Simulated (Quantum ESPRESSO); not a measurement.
Crystal: Cu.

```
Cu
1.0
    -1.64000    1.64000    1.00000
     1.64000   -1.64000    1.00000
     1.64000    1.64000   -1.00000
Cu
1
Direct
  0.00000 0.00000 0.00000
```

The cell was built by a generator and needn't be a form met in nature.

Base run:

```yaml
Program: Quantum ESPRESSO 7.5
Functional: PBEsol
Potentials_or_basis: GBRV 1.5 PBEsol
Cutoff: 762 eV
Density_cutoff: 6095 eV
k_mesh: 16 × 16 × 20
Occupations: methfessel-paxton, width 0.1 eV
Spin: no spin polarisation
```

Its results: band gap on the k mesh none (metal or under the smearing width); pressure 44.9 GPa.

Problem. The run is repeated on the same cell with these changes: functional from PBEsol to LDA; potentials or basis from GBRV 1.5 PBEsol to GBRV 1.5 LDA. What comes out?

Solution. Band gap on the k mesh none (metal or under the smearing width); pressure 37.4 GPa.

Caveats: the pressure on the cell as given is tens of GPa.

Not every run made on this cell is shown here.

Wall time of the runs: PBEsol single point, 2.6 min on one thread of Intel Xeon Platinum 8488C (Sapphire Rapids); LDA single point, 3.4 min on one thread of Arm Neoverse V2. The times give a sense of scale, and aren't a controlled comparison. The hosts were shared with other jobs, which can slow a run.
